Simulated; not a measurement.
# Be3Cd: from a guess to a relaxed structure

Where does this trial cell of Be3Cd go when cell and atoms are let free?

Computed with an electronic-structure code (DFT PBE, scalar-relativistic, plane waves, PAW, unless a step's input says otherwise).

### 1 Starting point

Symmetry: Im-3m, No. 229, cubic system. The conventional cell has a = 4.781 Å, b = 4.781 Å, c = 4.781 Å, α = 90.00°, β = 90.00°, γ = 90.00°. Around Be (site symmetry 4/mmm) lie 4 Be at 2.39 Å and 2 Cd at 2.39 Å. Cd (site symmetry m-3m) has 6 Be at 2.39 Å as nearest neighbours.

As a file:

```xyz
4
Lattice="-2.3906 2.3906 2.3906 2.3906 -2.3906 2.3906 2.3906 2.3906 -2.3906" Properties=species:S:1:pos:R:3 pbc="T T T"
Be    2.3906    0.0000    0.0000
Be    0.0000    2.3906    0.0000
Be    0.0000    0.0000    2.3906
Cd    0.0000    0.0000    0.0000
```

Recipe of the guess: random cell by space group and Wyckoff sites (Im-3m, No. 229). The dimensions are guesses.

### 2 Probe: one point on a coarse mesh

input.yaml reads:

```yaml
crystal:
  lattice:
    - [-2.39062878, 2.39062878, 2.39062878]
    - [2.39062878, -2.39062878, 2.39062878]
    - [2.39062878, 2.39062878, -2.39062878]
  atoms:
    - { symbol: Be, position: [0.0, 0.5, 0.5] }
    - { symbol: Be, position: [0.5, 0.0, 0.5] }
    - { symbol: Be, position: [0.5, 0.5, 0.0] }
    - { symbol: Cd, position: [0.0, 0.0, 0.0] }
basis:
  ecutwfc: 420
kpoints:
  mp_grid: { grid: [6, 6, 6] }
hamiltonian:
  xc: pbe
scf:
  occupations: { method: gaussian, width: 0.1 }
  lower_state_search: "off"
output:
  forces: true
  stress: true
  eigenvalues: true
```

Run with:

```bash
$ dft run input.yaml --threads 1 --pin off --max-ram 2048MiB --backend cpu --events-out ev --progress --plain --runs-dir out
```

Output:

```text
Warning: RAYON_NUM_THREADS=1 ignored (pool sized by the plan → 1); use --threads N
Engine: dft, aarch64-unknown-linux-gnu
Pseudopotentials: kind: paw
Pseudopotential: Be, paw, valence charge 2, recommended cutoff 420 eV (normal), Be.paw
Pseudopotential: Cd, paw, valence charge 20, recommended cutoff 420 eV (normal), Cd.paw
Functional definition: PBE
  parameter kappa = 0.804
  parameter beta = 0.06672455060314922
  exchange = pbe_x(kappa = kappa, mu = beta*pi^2/3)
  correlation = pbe_c(beta = beta)
Crystal: 4 atoms, lattice volume = 54.651 Å³
Basis set: ecut = 420 eV, 1055 PW (Γ), exchange–correlation on 60×60×60 points (8 copies of the dense FFT grid, shifted against one another)
Bands: 17, of which v1, the nominal top of the filled ones, is band 13 counted from 1 (12 counted from 0)
Symmetry: 48 space group operations
Space group: Im-3m (ITA 229), of the structure as read, at distance tolerance 3.8e-5 Å
k-points: 16 of 216
Non-local potential: Be, projectors of the file, l = 0: 2, l = 1: 2, l = 2: 1
Non-local potential: Cd, projectors of the file, l = 0: 3, l = 1: 2, l = 2: 2, l = 3: 1
PAW form: soft (Blöchl's): semilocal exchange-correlation on the pseudo side does not see the compensation charge
PAW one-centre angular grid: Be, 110 points (default); XC on 64 Gauss nodes
PAW one-centre angular grid: Cd, 590 points (default); XC on 64 Gauss nodes
Initial density: superposition of atomic densities (neutral atoms: chi_scale 0, normalization atom), corrected by the library's trained network
Initial wavefunctions: pseudopotential atomic-orbital guess
Functional: x = pbe(κ = 0.804, μ = 0.2195149727645171), c = pbe(β = 0.06672455060314922)
SCF iter   1: F=—  HF=-8528.549347 eV  |F-HF|=—  |Δ(HF+E_count)|=         —  Δρ=1.33e-3  dr2=7.57e-4  ethr=1.77e-3  ⟨swp⟩=5.3  Hψ=1303  notcnv=0
preconditioner: auto → Kerker (q_TF=auto, 2.411 Å⁻¹)  [metal: Δε(μ)=0.060 eV  Ē_g=9.244 eV  σ=0.100 eV  W_gap=0.32  n_scr=12 (ndim 8)  ℏωp=21.3 eV  f_vac=0.000  D(μ)=2.09/eV (n_scr^D=18)]
SCF iter   2: F=—  HF=-8528.549527 eV  |F-HF|=—  |Δ(HF+E_count)|=   1.80e-4  Δρ=7.32e-4  dr2=2.37e-4  ethr=2.91e-6  ⟨swp⟩=2.0  Hψ=490  notcnv=0
SCF iter   3: F=—  HF=-8528.549601 eV  |F-HF|=—  |Δ(HF+E_count)|=   7.41e-5  Δρ=2.05e-4  dr2=2.55e-5  ethr=9.12e-7  ⟨swp⟩=1.7  Hψ=328  notcnv=0
SCF iter   4: F=—  HF=-8528.549574 eV  |F-HF|=—  |Δ(HF+E_count)|=   2.68e-5  Δρ=4.49e-5  dr2=7.99e-7  ethr=9.81e-8  ⟨swp⟩=2.5  Hψ=428  notcnv=0
iter 5 did not close the SCF: its close was put off for the readings that it lacked (scf_convergence_deferred on its scf_iter line)
SCF iter   5: F=-8528.549574 eV  HF=-8528.549574 eV  |F-HF|=8.33e-10  |Δ(HF+E_count)|=   1.12e-7  Δρ=9.60e-6  dr2=3.19e-8  ethr=3.07e-9  ⟨swp⟩=2.1  Hψ=455  notcnv=0
SCF iter   6: F=-8528.549574 eV  HF=-8528.549574 eV  |F-HF|=2.47e-10  |Δ(HF+E_count)|=   7.11e-9  Δρ=2.03e-6  dr2=2.10e-9  ethr=1.23e-10  ⟨swp⟩=1.8  Hψ=895  notcnv=0
SCF 1 converged in 6 iterations: F = -8528.549574 eV  dr2 = 2.10e-9
SCF converged after 6 iterations
Free energy (F): -8528.549574 eV
Harris-Foulkes:  -8528.549574 eV  (|F-HF|=2.47e-10)
Internal energy: -8528.539151 eV  (E = F + TS)
E sigma→0 (E₀):  -8528.544362 eV
Entropy (-TS):   -0.010424 eV (-2.606 meV/atom)
Fermi energy:    8.833353 eV
--- Per-component energies (eV) ---
  E_band       = -483.144002
  E_kinetic    = 557.026386
  E_local      = -3957.787830  (includes V_loc(G=0)·N_el)
  E_nonlocal   = 45.705327
  E_hartree    = 1845.562400
  E_xc         = -232.908933
  E_vxc        = -280.130764  (∫ρ·V_xc dr)
  E_paw        = -4258.615358  (= ΣΔE_a)
  E_vpaw       = -539.080393  (= ΣTr[D̂ρ^β])
  E_aug_tail   = 0.000012  (compensation charges beyond the density's cutoff)
  E_ewald      = -2527.521155
  E_smearing   = -0.010424  (= −TS)
  E_closure    = 0.000000  (closes the sum)
  Σ components = -8528.549574   (vs F -8528.549574, Δ=0.00e0)
--- Forces (eV/Å), atoms counted from 1 ---
  atom   1  Be     0.00000000    -0.00000000    -0.00000000
  atom   2  Be     0.00000000     0.00000000     0.00000000
  atom   3  Be     0.00000000     0.00000000     0.00000000
  atom   4  Cd    -0.00000000     0.00000000     0.00000000
  max |Σ_I F_I| component: 1.05e-30 eV/Å
--- Stress (GPa, compression-positive) ---
        2.990607      -0.000000       0.000000
        0.000000       2.990607      -0.000000
        0.000000       0.000000       2.990607
  P = ⅓ Tr σ = 2.9906 GPa (29.906 kbar)
--- Band table (eV; the first three rows and the last of 16) ---
  k-point 0: bands = ["-94.3997", "-55.4395", "-55.4395", "-55.4395", "-0.5002", "-0.5002", "-0.3266", "-0.3138", "-0.3138", "-0.3138", "9.0627", "9.0627", "9.0627", "10.0929", "10.0929", "10.0929", "13.9921"]
  k-point 1: bands = ["-94.3997", "-55.4395", "-55.4395", "-55.4395", "-0.5387", "-0.5277", "-0.3420", "-0.3337", "-0.2708", "0.0253", "7.7887", "8.8800", "9.0936", "9.3985", "9.5780", "10.2466", "14.4480"]
  k-point 2: bands = ["-94.3997", "-55.4397", "-55.4396", "-55.4394", "-0.6343", "-0.5803", "-0.3980", "-0.3508", "-0.1811", "1.0727", "5.1226", "8.5814", "8.7806", "8.8435", "9.1664", "11.3542", "15.0266"]
  k-point 15: bands = ["-94.3997", "-55.4398", "-55.4398", "-55.4398", "-0.7894", "-0.7894", "-0.1533", "-0.1533", "-0.1533", "5.0568", "5.0568", "5.0568", "6.0236", "7.3580", "7.3580", "13.5046", "13.5046"]
```

Wall time 1.6 s (1 thread of Arm Neoverse N1, shared host); peak memory 0.29 GiB.

From the probe: pressure 3.0 GPa, largest force 0.00 eV/Å, gap on this mesh none (metal). A guess like this is first relaxed loosely on the coarse mesh.

### 3 Rough relaxation on the coarse mesh

Changes to input.yaml since step 2:

```diff
@@ -23 +23,6 @@
   eigenvalues: true
+relax:
+  adjacent_minimum: "off"
+  f_tol: 0.04
+  max_steps: 70
+  cell: { stress_tol: 0.4 }
```

Run with:

```bash
$ dft run input.yaml --threads 1 --pin off --max-ram 2048MiB --backend cpu --events-out ev --progress --plain --runs-dir out
```

Output:

```text
Warning: RAYON_NUM_THREADS=1 ignored (pool sized by the plan → 1); use --threads N
[... 9 set-up lines as earlier in the session ...]
Crystal: 4 atoms, lattice volume = 54.651 Å³
Basis set: ecut = 420 eV, 1055 PW (Γ), exchange–correlation on 60×60×60 points (8 copies of the dense FFT grid, shifted against one another)
Bands: 17, of which v1, the nominal top of the filled ones, is band 13 counted from 1 (12 counted from 0)
[... 2 set-up lines as earlier in the session ...]
k-points: 16 of 216
[... 8 set-up lines as earlier in the session ...]
SCF iter   1: F=—  HF=-8528.549347 eV  |F-HF|=—  |Δ(HF+E_count)|=         —  Δρ=1.33e-3  dr2=7.57e-4  ethr=1.77e-3  ⟨swp⟩=5.3  Hψ=1303  notcnv=0
preconditioner: auto → Kerker (q_TF=auto, 2.411 Å⁻¹)  [metal: Δε(μ)=0.060 eV  Ē_g=9.244 eV  σ=0.100 eV  W_gap=0.32  n_scr=12 (ndim 8)  ℏωp=21.3 eV  f_vac=0.000  D(μ)=2.09/eV (n_scr^D=18)]
SCF iter   2: F=—  HF=-8528.549527 eV  |F-HF|=—  |Δ(HF+E_count)|=   1.80e-4  Δρ=7.32e-4  dr2=2.37e-4  ethr=2.91e-6  ⟨swp⟩=2.0  Hψ=490  notcnv=0
SCF iter   3: F=—  HF=-8528.549601 eV  |F-HF|=—  |Δ(HF+E_count)|=   7.41e-5  Δρ=2.05e-4  dr2=2.55e-5  ethr=9.12e-7  ⟨swp⟩=1.7  Hψ=328  notcnv=0
SCF iter   4: F=—  HF=-8528.549574 eV  |F-HF|=—  |Δ(HF+E_count)|=   2.68e-5  Δρ=4.49e-5  dr2=7.99e-7  ethr=9.81e-8  ⟨swp⟩=2.5  Hψ=428  notcnv=0
iter 5 did not close the SCF: its close was put off for the readings that it lacked (scf_convergence_deferred on its scf_iter line)
SCF iter   5: F=-8528.549574 eV  HF=-8528.549574 eV  |F-HF|=8.33e-10  |Δ(HF+E_count)|=   1.12e-7  Δρ=9.60e-6  dr2=3.19e-8  ethr=3.07e-9  ⟨swp⟩=2.1  Hψ=455  notcnv=0
SCF iter   6: F=-8528.549574 eV  HF=-8528.549574 eV  |F-HF|=2.47e-10  |Δ(HF+E_count)|=   7.11e-9  Δρ=2.03e-6  dr2=2.10e-9  ethr=1.23e-10  ⟨swp⟩=1.8  Hψ=895  notcnv=0
SCF 1 converged in 6 iterations: F = -8528.549574 eV  dr2 = 2.10e-9
relax step   1: F+E_penalty+E_count = -8528.54957415 eV  Δ(F+E_penalty+E_count) = +0.000e0 eV  max|allowed force component| = 8.952e-31 eV/Å  Δτ_max = 0.0000 Å  P = +2.991 GPa  Ω = 54.651 Å³  (6 SCF iters, dr2 threshold 1.00e-7 eV, accepted)
Crystal: 4 atoms, lattice volume = 56.979 Å³
Basis set: ecut = 420 eV, 1061 PW (Γ), exchange–correlation on 60×60×60 points (8 copies of the dense FFT grid, shifted against one another)
Initial density: handed on by an earlier stage of this run
Initial wavefunctions: those handed on with the density
iter 1 solved again at ethr=5.15e-5 eV; its pass at ethr=3.10e-3 eV (dr2=1.34e-2 eV) is discarded
SCF iter   1: F=—  HF=-8528.575937 eV  |F-HF|=—  |Δ(HF+E_count)|=         —  Δρ=3.53e-3  dr2=1.38e-2  ethr=5.15e-5  ⟨swp⟩=1.0  Hψ=1625  notcnv=0
preconditioner: auto → Kerker (q_TF=auto, 2.394 Å⁻¹)  [metal: Δε(μ)=0.034 eV  Ē_g=9.175 eV  σ=0.100 eV  W_gap=0.19  n_scr=12 (ndim 8)  ℏωp=20.9 eV  f_vac=0.000  D(μ)=2.44/eV (n_scr^D=18)]
SCF iter   2: F=—  HF=-8528.572274 eV  |F-HF|=—  |Δ(HF+E_count)|=   3.66e-3  Δρ=1.54e-3  dr2=3.11e-3  ethr=5.15e-5  ⟨swp⟩=2.3  Hψ=411  notcnv=0
SCF iter   3: F=—  HF=-8528.571192 eV  |F-HF|=—  |Δ(HF+E_count)|=   1.08e-3  Δρ=4.91e-4  dr2=2.85e-4  ethr=1.20e-5  ⟨swp⟩=2.3  Hψ=364  notcnv=0
SCF iter   4: F=—  HF=-8528.571082 eV  |F-HF|=—  |Δ(HF+E_count)|=   1.10e-4  Δρ=1.07e-4  dr2=3.99e-6  ethr=1.10e-6  ⟨swp⟩=2.1  Hψ=397  notcnv=0
SCF iter   5: F=-8528.571081 eV  HF=-8528.571081 eV  |F-HF|=2.66e-8  |Δ(HF+E_count)|=   4.55e-7  Δρ=1.91e-5  dr2=1.38e-7  ethr=1.54e-9  ⟨swp⟩=5.9  Hψ=1335  notcnv=0
SCF 2 converged in 5 iterations: F = -8528.571081 eV  dr2 = 1.38e-7
relax step   2: F+E_penalty+E_count = -8528.57108119 eV  Δ(F+E_penalty+E_count) = -2.151e-2 eV  max|allowed force component| = 1.471e-30 eV/Å  Δτ_max = 0.0000 Å  P = +0.152 GPa  Ω = 56.979 Å³  energy of the carried Pulay correction = -5.799e-4 eV  (5 SCF iters, dr2 threshold 4.00e-7 eV, accepted)
Initial wavefunctions: pseudopotential atomic-orbital guess (no wavefunctions were taken with the density)
iter 1 solved again at ethr=2.28e-8 eV; its pass at ethr=3.10e-3 eV (dr2=5.93e-6 eV) is discarded
SCF iter   1: F=—  HF=-8528.571675 eV  |F-HF|=—  |Δ(HF+E_count)|=         —  Δρ=6.44e-5  dr2=4.29e-7  ethr=2.28e-8  ⟨swp⟩=3.0  Hψ=2031  notcnv=0
preconditioner: auto → Kerker (q_TF=auto, 2.394 Å⁻¹)  [metal: Δε(μ)=0.089 eV  Ē_g=9.072 eV  σ=0.100 eV  W_gap=0.43  n_scr=12 (ndim 8)  ℏωp=20.9 eV  f_vac=0.000  D(μ)=2.51/eV (n_scr^D=18)]
SCF iter   2: F=—  HF=-8528.571663 eV  |F-HF|=—  |Δ(HF+E_count)|=   1.11e-5  Δρ=3.35e-5  dr2=1.56e-7  ethr=1.65e-9  ⟨swp⟩=2.6  Hψ=455  notcnv=0
SCF iter   3: F=—  HF=-8528.571664 eV  |F-HF|=—  |Δ(HF+E_count)|=   1.43e-7  Δρ=6.58e-6  dr2=8.04e-9  ethr=6.01e-10  ⟨swp⟩=2.6  Hψ=423  notcnv=0
SCF iter   4: F=-8528.571664 eV  HF=-8528.571664 eV  |F-HF|=4.55e-11  |Δ(HF+E_count)|=   2.48e-9  Δρ=1.31e-6  dr2=8.83e-10  ethr=9.85e-12  ⟨swp⟩=3.9  Hψ=799  notcnv=0
SCF 3 converged in 4 iterations: F = -8528.571664 eV  dr2 = 8.83e-10
relax step   3: F+E_penalty+E_count = -8528.57166362 eV  Δ(F+E_penalty+E_count) = -5.824e-4 eV  max|allowed force component| = 1.226e-30 eV/Å  Δτ_max = 0.0000 Å  P = +0.155 GPa  Ω = 56.979 Å³  stress off target by 1.55e-1 GPa  SCF on the basis re-selected at this cell (its energy is not comparable with the rows above)  (4 SCF iters)
basis re-selected at this cell: Δ(F+E_penalty+E_count) = -5.824e-4 eV, ΔP = +0.002 GPa vs the last step (what re-selecting the basis moved, of the pressure what is left beyond the Pulay correction that the steps carried, after the strain that the cell walked since its last selection, with what the two solves' SCF thresholds leave and, on support functions, any second-order correction that the steps lacked; it is no measure of the basis error at this ecutwfc). This SCF's stress stands 1.55e-1 GPa from its target on what of the cell is left free (relax.cell.stress_tol is 4.00e-1 GPa) and its largest allowed force component is 1.23e-30 eV/Å (relax.f_tol is 4.00e-2 eV/Å): within both
SCF converged after 4 iterations
Free energy (F): -8528.571664 eV
Harris-Foulkes:  -8528.571664 eV  (|F-HF|=4.55e-11)
Internal energy: -8528.559130 eV  (E = F + TS)
E sigma→0 (E₀):  -8528.565397 eV
Entropy (-TS):   -0.012534 eV (-3.133 meV/atom)
Fermi energy:    8.337808 eV
--- Per-component energies (eV) ---
  E_band       = -493.484928
  E_kinetic    = 555.159467
  E_local      = -4016.051109  (includes V_loc(G=0)·N_el)
  E_nonlocal   = 45.712551
  E_hartree    = 1870.024554
  E_xc         = -232.068615
  E_vxc        = -279.015534  (∫ρ·V_xc dr)
  E_paw        = -4258.717856  (= ΣΔE_a)
  E_vpaw       = -539.340208  (= ΣTr[D̂ρ^β])
  E_aug_tail   = 0.000012  (compensation charges beyond the density's cutoff)
  E_ewald      = -2492.618133
  E_smearing   = -0.012534  (= −TS)
  E_closure    = -0.000000  (closes the sum)
  Σ components = -8528.571664   (vs F -8528.571664, Δ=0.00e0)
--- Forces (eV/Å), atoms counted from 1 ---
  atom   1  Be     0.00000000    -0.00000000     0.00000000
  atom   2  Be     0.00000000    -0.00000000    -0.00000000
  atom   3  Be     0.00000000     0.00000000    -0.00000000
  atom   4  Cd    -0.00000000    -0.00000000     0.00000000
  max |Σ_I F_I| component: 1.90e-31 eV/Å
--- Stress (GPa, compression-positive) ---
        0.154740       0.000000      -0.000000
        0.000000       0.154740       0.000000
       -0.000000       0.000000       0.154740
  P = ⅓ Tr σ = 0.1547 GPa (1.547 kbar)
--- Band table (eV; the first three rows and the last of 16) ---
  k-point 0: bands = ["-94.8066", "-55.8460", "-55.8460", "-55.8460", "-0.8867", "-0.8867", "-0.7044", "-0.7044", "-0.7044", "-0.5764", "8.6119", "8.6119", "8.6119", "9.5774", "9.5774", "9.5774", "13.1799"]
  k-point 1: bands = ["-94.8067", "-55.8461", "-55.8460", "-55.8460", "-0.9203", "-0.9107", "-0.7291", "-0.7175", "-0.6659", "-0.2400", "7.3288", "8.4256", "8.6173", "8.8846", "9.0860", "9.7178", "13.6703"]
  k-point 2: bands = ["-94.8067", "-55.8462", "-55.8461", "-55.8460", "-1.0040", "-0.9567", "-0.7783", "-0.7338", "-0.5858", "0.7766", "4.7199", "8.1212", "8.3246", "8.3274", "8.6134", "10.7973", "14.3030"]
  k-point 15: bands = ["-94.8066", "-55.8463", "-55.8463", "-55.8463", "-1.1490", "-1.1490", "-0.5610", "-0.5610", "-0.5610", "4.7313", "4.7313", "4.7313", "5.5152", "6.7924", "6.7924", "12.8800", "12.8800"]
--- Relaxed structure (2 steps of the walk, 2 accepted, 1 SCFs on fresh bases) ---
  F+E_penalty+E_count = -8528.57166362 eV   max|allowed force component| = 1.226e-30 eV/Å   (the final SCF, on the basis selected at the relaxed cell)
  cell:  # Å, volume = 56.9788 Å³
    - [-2.424103689921258, 2.424103689921258, 2.424103689921258]
    - [2.424103689921258, -2.424103689921258, 2.424103689921258]
    - [2.424103689921258, 2.424103689921258, -2.424103689921258]
  atoms:
    - { symbol: Be, position: [-8.728393829261168e-35, 0.5, 0.5] }
    - { symbol: Be, position: [0.5, -4.925279727396337e-35, 0.5] }
    - { symbol: Be, position: [0.5, 0.5, 9.931566801304533e-37] }
    - { symbol: Cd, position: [1.198459413010241e-35, -1.1748573676774353e-35, -6.844593146513629e-36] }
```

Wall time 5.1 s (1 thread of Arm Neoverse N1, shared host); peak memory 0.3 GiB.

The steps of the relaxation:

```csv
step,energy from step 1 (eV/cell),largest force component (eV/Å),pressure (GPa),volume (Å³)
1,0.0000,0.0000,2.99,54.65
2,-0.0215,0.0000,0.15,56.98
3,-0.0221,0.0000,0.15,56.98
```

Step 1 is the start. Step 3 repeats the geometry before it on a plane-wave basis chosen anew for that cell, so its energy need not be comparable with the rows above.

Lengths and angles in the start's conventional setting:

|  | before | after | change |
| --- | --- | --- | --- |
| a (Å) | 4.781 | 4.848 | +1.4 % |
| b (Å) | 4.781 | 4.848 | +1.4 % |
| c (Å) | 4.781 | 4.848 | +1.4 % |
| volume (Å³/atom) | 13.66 | 14.24 | +4.3 % |
| shortest distance (Å) | 2.391 | 2.424 | +1.4 % |
| space group (0.01 Å) | Im-3m | Im-3m | same |

Forces and stress were held to the start's 48 operations: a distortion of lower symmetry was not tested.

(Continued in part 2 of 2.)
